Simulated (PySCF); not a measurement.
**CH7BGaN: NMR shifts at several levels of theory**

How much do the NMR shifts of CH7BGaN (`B[N](C)[GaH2]`) depend on the level of theory, and what does each level cost?

The runs use PySCF 2.14.0, with density-fitted response routines of our own; the level of theory stands in each step. All values are computed, except where a source is named. Atoms are numbered from 0 throughout.

## 1. Starting geometry

11 atoms, charge 0, multiplicity 1; geometry from: GFN2-xTB. The atoms were then displaced at random by about 0.01 Å, so the start is not that level's minimum.

Bonds of the start (Å): B0–N1 1.38, N1–C2 1.47, N1–Ga3 1.92, B0–H4 1.20, B0–H5 1.17, C2–H6 1.11, C2–H7 1.07, C2–H8 1.08, Ga3–H9 1.54, Ga3–H10 1.56.

## 2. Relaxing the molecule at PBE0-D3(BJ)/def2-SVP

Job settings and geometry (Å):

```
{"job": {"xc": "PBE0", "basis": "def2-SVP", "d3": "d3bj", "grid": 1, "shake": 0.01, "kind": "geom"}, "charge": 0, "multiplicity": 1}
B     -0.484500     0.601560     1.389530
N     -0.086650     0.077390     0.173710
C     -1.023640    -0.316820    -0.892780
Ga     1.779120    -0.190410    -0.199540
H     -1.646120     0.789830     1.602600
H      0.337400     0.911170     2.158060
H     -0.422720    -0.712820    -1.740420
H     -1.672420    -1.087210    -0.542850
H     -1.596220     0.542680    -1.209740
H      2.844610     0.176990     0.854780
H      2.009250    -0.818190    -1.609020
```

Started as:

```
> OMP_NUM_THREADS=1 python probes_run.py task.json out
```

One launch serves the whole session: the jobs run in the order shown.

Standard output:

```text
step   0  E = -2046.04655017  max force = 0.036840
step   1  E = -2046.05124285  max force = 0.012385
step   2  E = -2046.05182851  max force = 0.002644
step   3  E = -2046.05188592  max force = 0.001021
step   4  E = -2046.05191067  max force = 0.000718
step   5  E = -2046.05192140  max force = 0.000487
step   6  E = -2046.05192566  max force = 0.000173
optimisation converged
```

Run time: 32 s. Hardware: 1 thread of Arm Neoverse V2, shared host; peak memory 0.44 GiB.

Relaxation path:

```csv
step,energy from step 0 (eV),largest force component (eV/Å)
0,0.0000,1.8944
1,-0.1277,0.6369
2,-0.1436,0.1360
3,-0.1452,0.0525
4,-0.1459,0.0369
5,-0.1462,0.0250
6,-0.1463,0.0089
```

Close pairs (by a distance rule), those that changed most:

```csv
bond,before (Å),after (Å),change (Å)
N1–Ga3,1.921,1.865,-0.057
B0–H5,1.167,1.212,+0.045
C2–H7,1.066,1.102,+0.036
B0–N1,1.382,1.405,+0.022
C2–H8,1.080,1.102,+0.021
B0–H4,1.196,1.215,+0.019
N1–C2,1.473,1.458,-0.016
Ga3–H9,1.543,1.558,+0.014
```

The final coordinates are the input of the step that follows.

```
                         at the end point                value
rotational constants (GHz, main isotopes)  9.089, 3.124, 2.359
                        dipole moment (D)                 1.66
```

## 3. Nuclear shieldings: HF/pcSseg-2

Job settings and geometry (Å):

```
{"job": {"kind": "nmr", "xc": "HF", "basis": "pcSseg-2", "pop": false}, "charge": 0, "multiplicity": 1}
B     -0.431316     0.661490     1.325096
N     -0.040504     0.062304     0.116387
C     -1.029093    -0.278086    -0.899182
Ga     1.767801    -0.302269    -0.156350
H     -1.602517     0.907406     1.532486
H      0.411939     0.929179     2.153739
H     -0.550972    -0.674738    -1.808161
H     -1.733192    -1.043515    -0.534605
H     -1.621192     0.603545    -1.191848
H      2.766596     0.104951     0.967228
H      2.098242    -0.995094    -1.523942
```

Level: GIAO HF/pcSseg-2 NMR shielding, non-relativistic, gas phase.

Standard output:

```text
final grid: 84304 points
cycle   1  E = -2044.3413431545  dE = -3.705e-01  |g| = 6.457e-01  |ddm| = 2.091e+00
cycle   2  E = -2044.3903924261  dE = -4.905e-02  |g| = 4.694e-01  |ddm| = 4.740e-01
cycle   3  E = -2044.4052780416  dE = -1.489e-02  |g| = 7.375e-02  |ddm| = 1.435e-01
cycle   4  E = -2044.4066476834  dE = -1.370e-03  |g| = 1.420e-02  |ddm| = 9.003e-02
cycle   5  E = -2044.4067137978  dE = -6.611e-05  |g| = 4.470e-03  |ddm| = 1.647e-02
cycle   6  E = -2044.4067201984  dE = -6.401e-06  |g| = 1.052e-03  |ddm| = 4.721e-03
cycle   7  E = -2044.4067207608  dE = -5.624e-07  |g| = 5.171e-04  |ddm| = 1.578e-03
cycle   8  E = -2044.4067208789  dE = -1.181e-07  |g| = 1.037e-04  |ddm| = 6.876e-04
cycle   9  E = -2044.4067208907  dE = -1.187e-08  |g| = 2.557e-05  |ddm| = 2.610e-04
cycle  10  E = -2044.4067208914  dE = -6.457e-10  |g| = 5.534e-06  |ddm| = 6.305e-05
converged SCF energy = -2044.4067208914

GIAO shielding tensors (ppm)
atom      isotropic    diamagn.    paramagn.     s11        s22        s33       span
  0 B       65.987     192.480    -126.493     31.651     52.477    113.833     82.181
  1 N      112.000     325.212    -213.212    -53.311    106.002    283.309    336.620
  2 C      152.830     234.091     -81.261    130.930    139.571    187.988     57.057
  3 Ga    1490.079    2638.673   -1148.594   1431.084   1436.816   1602.337    171.253
  4 H       26.465      29.773      -3.308     24.734     25.938     28.723      3.988
  5 H       26.748      30.379      -3.631     24.771     25.254     30.220      5.449
  6 H       28.740      29.486      -0.746     23.840     28.837     33.544      9.704
  7 H       28.600      28.742      -0.142     24.584     26.486     34.730     10.147
  8 H       28.577      28.764      -0.187     24.595     26.608     34.527      9.932
  9 H       26.785      29.022      -2.237     21.248     21.811     37.297     16.050
 10 H       26.681      29.065      -2.384     21.381     22.144     36.517     15.136
```

It took 20 s on 1 thread of Arm Neoverse V2, shared host; peak memory 1.1 GiB.

Shifts follow as δ = σ(reference) − σ, with reference shieldings (ppm) from runs at the same level and on the same kind of geometry: 1H TMS 31.68, 13C TMS 191.5, 15N NH3 260.7, 11B BF3·OEt2 114.5, 71Ga GaH4- 1831. The references are single molecules in the gas phase, so shifts against H2O, NH3, PH3, H3PO4 or CFCl3 are not on the usual liquid scales and can be off by tens of ppm. Shifts against hydride references such as AlH4− lie on their own scale. Atoms listed in one row are averaged.

```csv
atoms,environment,σ (ppm),δ (ppm)
C2,methyl carbon bonded to N,152.8,38.6
"H4, H5",hydrogen on a boron bonded to N,26.61,5.08
"H9, H10",hydrogen on a Ga bonded to N,26.73,4.95
"H6, H7, H8",hydrogen on a methyl carbon bonded to N,28.64,3.04
B0,"boron bonded to N, 2 H",66.0,48.5
N1,"nitrogen bonded to C, B, Ga",112.0,148.7
Ga3,"Ga bonded to N, 2 H",1490,340
```

## 4. NMR shieldings: LDA/pcSseg-2

The job, as its differences from that of step 3:

```diff
@@ -1,2 +1,2 @@
-{"job": {"kind": "nmr", "xc": "HF", "basis": "pcSseg-2", "pop": false}, "charge": 0, "multiplicity": 1}
+{"job": {"kind": "nmr", "xc": "LDA", "basis": "pcSseg-2", "pop": false}, "charge": 0, "multiplicity": 1}
 B     -0.431316     0.661490     1.325096
```

Level: GIAO LDA/pcSseg-2 NMR shielding, non-relativistic, gas phase.

Standard output:

```text
coarse grid: 40200 points
cycle   1  E = -2042.5430028755  dE = -4.463e-01  |g| = 1.623e+00  |ddm| = 2.353e+00
cycle   2  E = -2041.6934080418  dE =  8.496e-01  |g| = 2.964e+00  |ddm| = 1.595e+00
cycle   3  E = -2042.6424283493  dE = -9.490e-01  |g| = 6.298e-01  |ddm| = 1.456e+00
cycle   4  E = -2042.7258114866  dE = -8.338e-02  |g| = 2.130e-01  |ddm| = 4.029e-01
cycle   5  E = -2042.7327423419  dE = -6.931e-03  |g| = 7.873e-02  |ddm| = 1.853e-01
cycle   6  E = -2042.7345923159  dE = -1.850e-03  |g| = 1.474e-02  |ddm| = 8.001e-02
cycle   7  E = -2042.7346434285  dE = -5.111e-05  |g| = 4.157e-03  |ddm| = 1.559e-02
cycle   8  E = -2042.7346477581  dE = -4.330e-06  |g| = 1.237e-03  |ddm| = 4.094e-03
final grid: 84304 points
cycle   9  E = -2042.7346666383  dE =  4.305e-07  |g| = 1.930e-03  |ddm| = 2.624e-03
cycle  10  E = -2042.7346648988  dE =  1.740e-06  |g| = 3.359e-03  |ddm| = 3.055e-03
cycle  11  E = -2042.7346673984  dE = -2.500e-06  |g| = 6.201e-04  |ddm| = 2.038e-03
cycle  12  E = -2042.7346674835  dE = -8.512e-08  |g| = 7.021e-05  |ddm| = 3.223e-04
cycle  13  E = -2042.7346674846  dE = -1.072e-09  |g| = 1.450e-05  |ddm| = 5.631e-05
cycle  14  E = -2042.7346674846  dE = -3.820e-11  |g| = 3.112e-06  |ddm| = 9.843e-06
converged SCF energy = -2042.7346674846

GIAO shielding tensors (ppm)
atom      isotropic    diamagn.    paramagn.     s11        s22        s33       span
  0 B       38.576     194.507    -155.930      5.516     11.211     99.002     93.485
  1 N       34.021     318.335    -284.313   -165.142     23.874    243.333    408.475
  2 C      134.635     240.173    -105.539    105.344    116.481    182.079     76.735
  3 Ga    1085.869    2639.468   -1553.599    919.775   1129.678   1208.155    288.380
  4 H       24.801      29.228      -4.427     22.355     25.292     26.757      4.402
  5 H       25.098      29.942      -4.843     22.471     24.475     28.349      5.878
  6 H       27.221      29.037      -1.816     22.908     27.415     31.340      8.432
  7 H       27.279      28.392      -1.113     23.915     25.389     32.532      8.617
  8 H       27.282      28.440      -1.158     23.961     25.572     32.312      8.351
  9 H       24.450      27.612      -3.162     19.292     19.581     34.477     15.184
 10 H       24.197      27.521      -3.324     19.379     19.527     33.685     14.306
```

Run time: 35 s. Hardware: 1 thread of Arm Neoverse V2, shared host; peak memory 0.92 GiB.

This run: δ C2 45.6, B0 52.4, N1 232.7, Ga3 575, H9 6.45, H4 5.82 ppm (means over like atoms).

## 5. Nuclear shieldings: PBE/pcSseg-2

The job, as its differences from that of step 4:

```diff
@@ -1,2 +1,2 @@
-{"job": {"kind": "nmr", "xc": "LDA", "basis": "pcSseg-2", "pop": false}, "charge": 0, "multiplicity": 1}
+{"job": {"kind": "nmr", "xc": "PBE", "basis": "pcSseg-2", "pop": false}, "charge": 0, "multiplicity": 1}
 B     -0.431316     0.661490     1.325096
```

With the program's defaults for keys left out, this is: GIAO PBE/pcSseg-2 NMR shielding, non-relativistic, gas phase.

Standard output:

```text
coarse grid: 40200 points
cycle   1  E = -2046.2400188138  dE = -4.492e-01  |g| = 1.517e+00  |ddm| = 2.199e+00
cycle   2  E = -2045.4997456661  dE =  7.403e-01  |g| = 2.764e+00  |ddm| = 1.541e+00
cycle   3  E = -2046.3422900130  dE = -8.425e-01  |g| = 5.612e-01  |ddm| = 1.364e+00
cycle   4  E = -2046.4087256815  dE = -6.644e-02  |g| = 1.992e-01  |ddm| = 3.739e-01
cycle   5  E = -2046.4151174675  dE = -6.392e-03  |g| = 6.288e-02  |ddm| = 1.549e-01
cycle   6  E = -2046.4162757463  dE = -1.158e-03  |g| = 1.283e-02  |ddm| = 6.414e-02
cycle   7  E = -2046.4163153744  dE = -3.963e-05  |g| = 3.177e-03  |ddm| = 1.297e-02
cycle   8  E = -2046.4163178669  dE = -2.492e-06  |g| = 1.039e-03  |ddm| = 3.186e-03
final grid: 84304 points
cycle   9  E = -2046.4163485428  dE =  2.748e-07  |g| = 1.607e-03  |ddm| = 2.574e-03
cycle  10  E = -2046.4163473583  dE =  1.184e-06  |g| = 2.747e-03  |ddm| = 2.599e-03
cycle  11  E = -2046.4163490777  dE = -1.719e-06  |g| = 5.395e-04  |ddm| = 1.732e-03
cycle  12  E = -2046.4163491422  dE = -6.456e-08  |g| = 4.801e-05  |ddm| = 2.778e-04
cycle  13  E = -2046.4163491428  dE = -5.471e-10  |g| = 1.049e-05  |ddm| = 4.250e-05
converged SCF energy = -2046.4163491428

GIAO shielding tensors (ppm)
atom      isotropic    diamagn.    paramagn.     s11        s22        s33       span
  0 B       44.911     194.477    -149.566     13.592     20.453    100.689     87.097
  1 N       46.908     316.569    -269.661   -137.892     37.028    241.588    379.480
  2 C      134.461     239.951    -105.491    107.265    116.934    179.183     71.918
  3 Ga    1184.193    2639.850   -1455.657   1062.370   1194.055   1296.153    233.784
  4 H       25.430      29.674      -4.244     23.192     25.797     27.300      4.108
  5 H       25.712      30.271      -4.559     23.209     24.992     28.935      5.726
  6 H       27.746      29.461      -1.715     23.469     27.857     31.912      8.442
  7 H       27.765      28.782      -1.017     24.396     25.858     33.040      8.644
  8 H       27.763      28.811      -1.048     24.439     26.037     32.813      8.374
  9 H       25.264      28.410      -3.146     20.099     20.344     35.349     15.250
 10 H       25.038      28.334      -3.296     20.214     20.328     34.573     14.359
```

Wall time 41 s (1 thread of Arm Neoverse V2, shared host); peak memory 1.1 GiB.

Key values: δ C2 44.9, B0 47.8, N1 214.1, Ga3 493, H9 6.03, H4 5.61 ppm (means over like atoms).

## 6. Shielding tensors: BLYP/pcSseg-2

The job, as its differences from that of step 5:

```diff
@@ -1,2 +1,2 @@
-{"job": {"kind": "nmr", "xc": "PBE", "basis": "pcSseg-2", "pop": false}, "charge": 0, "multiplicity": 1}
+{"job": {"kind": "nmr", "xc": "BLYP", "basis": "pcSseg-2", "pop": false}, "charge": 0, "multiplicity": 1}
 B     -0.431316     0.661490     1.325096
```

Level: GIAO BLYP/pcSseg-2 NMR shielding, non-relativistic, gas phase.

Standard output:

```text
coarse grid: 40200 points
cycle   1  E = -2046.7067216025  dE = -4.340e-01  |g| = 1.562e+00  |ddm| = 2.187e+00
cycle   2  E = -2045.7765946744  dE =  9.301e-01  |g| = 2.946e+00  |ddm| = 1.666e+00
cycle   3  E = -2046.8039619291  dE = -1.027e+00  |g| = 6.378e-01  |ddm| = 1.513e+00
cycle   4  E = -2046.8918740186  dE = -8.791e-02  |g| = 1.970e-01  |ddm| = 4.094e-01
cycle   5  E = -2046.8975580789  dE = -5.684e-03  |g| = 7.527e-02  |ddm| = 1.791e-01
cycle   6  E = -2046.8992614773  dE = -1.703e-03  |g| = 1.478e-02  |ddm| = 7.690e-02
cycle   7  E = -2046.8993148051  dE = -5.333e-05  |g| = 3.466e-03  |ddm| = 1.527e-02
cycle   8  E = -2046.8993177442  dE = -2.939e-06  |g| = 1.234e-03  |ddm| = 3.547e-03
final grid: 84304 points
cycle   9  E = -2046.8993381493  dE =  4.713e-07  |g| = 1.937e-03  |ddm| = 2.789e-03
cycle  10  E = -2046.8993362957  dE =  1.854e-06  |g| = 3.347e-03  |ddm| = 3.259e-03
cycle  11  E = -2046.8993389588  dE = -2.663e-06  |g| = 6.658e-04  |ddm| = 2.176e-03
cycle  12  E = -2046.8993390558  dE = -9.698e-08  |g| = 5.188e-05  |ddm| = 3.386e-04
cycle  13  E = -2046.8993390565  dE = -7.044e-10  |g| = 8.495e-06  |ddm| = 4.943e-05
converged SCF energy = -2046.8993390565

GIAO shielding tensors (ppm)
atom      isotropic    diamagn.    paramagn.     s11        s22        s33       span
  0 B       43.768     192.653    -148.885     12.760     20.291     98.253     85.493
  1 N       38.248     316.374    -278.126   -150.435     29.361    235.817    386.251
  2 C      129.877     237.051    -107.175    102.736    112.345    174.550     71.814
  3 Ga    1169.264    2639.137   -1469.873   1049.438   1188.846   1269.508    220.070
  4 H       25.772      29.907      -4.134     23.572     26.094     27.651      4.078
  5 H       26.076      30.472      -4.396     23.618     25.314     29.296      5.678
  6 H       27.921      29.560      -1.640     23.801     27.995     31.966      8.164
  7 H       27.942      28.943      -1.001     24.637     26.080     33.108      8.471
  8 H       27.940      28.977      -1.037     24.684     26.263     32.872      8.187
  9 H       25.480      28.432      -2.951     20.339     20.577     35.526     15.187
 10 H       25.255      28.353      -3.098     20.428     20.588     34.750     14.322
```

It took 41 s on 1 thread of Arm Neoverse V2, shared host; peak memory 1.1 GiB.

This run: δ C2 45.1, B0 47.4, N1 219.3, Ga3 491, H9 6.01, H4 5.45 ppm (means over like atoms).

## 7. Nuclear shieldings: BP86/pcSseg-2

The job, as its differences from that of step 6:

```diff
@@ -1,2 +1,2 @@
-{"job": {"kind": "nmr", "xc": "BLYP", "basis": "pcSseg-2", "pop": false}, "charge": 0, "multiplicity": 1}
+{"job": {"kind": "nmr", "xc": "BP86", "basis": "pcSseg-2", "pop": false}, "charge": 0, "multiplicity": 1}
 B     -0.431316     0.661490     1.325096
```

Level: GIAO BP86/pcSseg-2 NMR shielding, non-relativistic, gas phase.

Standard output:

```text
coarse grid: 40200 points
cycle   1  E = -2046.9735608877  dE = -4.455e-01  |g| = 1.514e+00  |ddm| = 2.182e+00
cycle   2  E = -2046.2287670242  dE =  7.448e-01  |g| = 2.772e+00  |ddm| = 1.524e+00
cycle   3  E = -2047.0753904136  dE = -8.466e-01  |g| = 5.573e-01  |ddm| = 1.357e+00
cycle   4  E = -2047.1410661816  dE = -6.568e-02  |g| = 1.997e-01  |ddm| = 3.730e-01
cycle   5  E = -2047.1474582237  dE = -6.392e-03  |g| = 6.233e-02  |ddm| = 1.528e-01
cycle   6  E = -2047.1485930573  dE = -1.135e-03  |g| = 1.280e-02  |ddm| = 6.372e-02
cycle   7  E = -2047.1486322558  dE = -3.920e-05  |g| = 3.214e-03  |ddm| = 1.283e-02
cycle   8  E = -2047.1486349291  dE = -2.673e-06  |g| = 1.045e-03  |ddm| = 3.176e-03
final grid: 84304 points
cycle   9  E = -2047.1486581233  dE =  3.682e-07  |g| = 1.589e-03  |ddm| = 2.542e-03
cycle  10  E = -2047.1486570057  dE =  1.118e-06  |g| = 2.744e-03  |ddm| = 2.614e-03
cycle  11  E = -2047.1486587233  dE = -1.718e-06  |g| = 5.791e-04  |ddm| = 1.754e-03
cycle  12  E = -2047.1486587701  dE = -4.676e-08  |g| = 4.625e-05  |ddm| = 2.940e-04
cycle  13  E = -2047.1486587706  dE = -5.289e-10  |g| = 9.094e-06  |ddm| = 4.272e-05
converged SCF energy = -2047.1486587706

GIAO shielding tensors (ppm)
atom      isotropic    diamagn.    paramagn.     s11        s22        s33       span
  0 B       45.963     194.283    -148.320     15.293     21.959    100.637     85.343
  1 N       46.574     317.279    -270.705   -138.193     37.279    240.635    378.828
  2 C      134.071     239.561    -105.490    107.108    116.765    178.338     71.230
  3 Ga    1170.782    2639.841   -1469.058   1047.523   1188.208   1276.616    229.093
  4 H       25.524      29.711      -4.188     23.326     25.851     27.394      4.069
  5 H       25.800      30.266      -4.466     23.341     25.055     29.005      5.664
  6 H       27.806      29.469      -1.664     23.541     27.908     31.968      8.427
  7 H       27.817      28.805      -0.989     24.459     25.913     33.078      8.619
  8 H       27.816      28.840      -1.024     24.496     26.094     32.857      8.361
  9 H       25.249      28.332      -3.082     20.081     20.351     35.315     15.234
 10 H       25.033      28.303      -3.270     20.206     20.339     34.555     14.349
```

Run time: 41 s. Hardware: 1 thread of Arm Neoverse V2, shared host; peak memory 1.1 GiB.

In short: δ C2 45.1, B0 47.4, N1 212.7, Ga3 494, H9 6.09, H4 5.57 ppm (means over like atoms).

## 8. Shielding tensors: OPBE/pcSseg-2

The job, as its differences from that of step 7:

```diff
@@ -1,2 +1,2 @@
-{"job": {"kind": "nmr", "xc": "BP86", "basis": "pcSseg-2", "pop": false}, "charge": 0, "multiplicity": 1}
+{"job": {"kind": "nmr", "xc": "OPBE", "basis": "pcSseg-2", "pop": false}, "charge": 0, "multiplicity": 1}
 B     -0.431316     0.661490     1.325096
```

Method: GIAO OPBE/pcSseg-2 NMR shielding, non-relativistic, gas phase.

Standard output:

```text
coarse grid: 40200 points
cycle   1  E = -2047.2406289125  dE = -5.214e-01  |g| = 1.127e+00  |ddm| = 2.215e+00
cycle   2  E = -2046.8555150521  dE =  3.851e-01  |g| = 1.957e+00  |ddm| = 1.272e+00
cycle   3  E = -2047.3180695439  dE = -4.626e-01  |g| = 3.773e-01  |ddm| = 1.047e+00
cycle   4  E = -2047.3451258326  dE = -2.706e-02  |g| = 1.884e-01  |ddm| = 2.813e-01
cycle   5  E = -2047.3514572579  dE = -6.331e-03  |g| = 3.164e-02  |ddm| = 1.080e-01
cycle   6  E = -2047.3516807950  dE = -2.235e-04  |g| = 8.445e-03  |ddm| = 2.932e-02
cycle   7  E = -2047.3516969644  dE = -1.617e-05  |g| = 2.552e-03  |ddm| = 7.506e-03
cycle   8  E = -2047.3516985966  dE = -1.632e-06  |g| = 6.194e-04  |ddm| = 2.294e-03
final grid: 84304 points
cycle   9  E = -2047.3517652643  dE = -3.330e-08  |g| = 8.135e-04  |ddm| = 2.769e-03
cycle  10  E = -2047.3517649657  dE =  2.986e-07  |g| = 1.393e-03  |ddm| = 1.363e-03
cycle  11  E = -2047.3517653915  dE = -4.258e-07  |g| = 3.076e-04  |ddm| = 8.932e-04
cycle  12  E = -2047.3517654127  dE = -2.120e-08  |g| = 3.761e-05  |ddm| = 1.736e-04
cycle  13  E = -2047.3517654130  dE = -3.038e-10  |g| = 7.466e-06  |ddm| = 2.898e-05
converged SCF energy = -2047.3517654130

GIAO shielding tensors (ppm)
atom      isotropic    diamagn.    paramagn.     s11        s22        s33       span
  0 B       52.699     197.002    -144.303     21.129     30.831    106.137     85.008
  1 N       74.933     316.153    -241.219    -89.162     66.041    247.921    337.083
  2 C      141.094     244.333    -103.239    116.104    123.931    183.248     67.144
  3 Ga    1268.124    2642.787   -1374.663   1170.434   1239.546   1394.392    223.958
  4 H       25.515      29.870      -4.356     23.364     25.813     27.366      4.002
  5 H       25.740      30.379      -4.639     23.310     25.002     28.908      5.597
  6 H       27.930      29.605      -1.675     23.456     27.997     32.336      8.880
  7 H       27.907      28.800      -0.893     24.411     25.913     33.397      8.986
  8 H       27.901      28.789      -0.889     24.444     26.075     33.184      8.739
  9 H       25.611      29.036      -3.424     20.460     20.592     35.781     15.321
 10 H       25.422      28.947      -3.525     20.573     20.663     35.029     14.455
```

It took 42 s on 1 thread of Arm Neoverse V2, shared host; peak memory 1.1 GiB.

This run: δ C2 43.3, B0 45.0, N1 187.9, Ga3 427, H9 5.68, H4 5.57 ppm (means over like atoms).

[end of part 1 of 2]
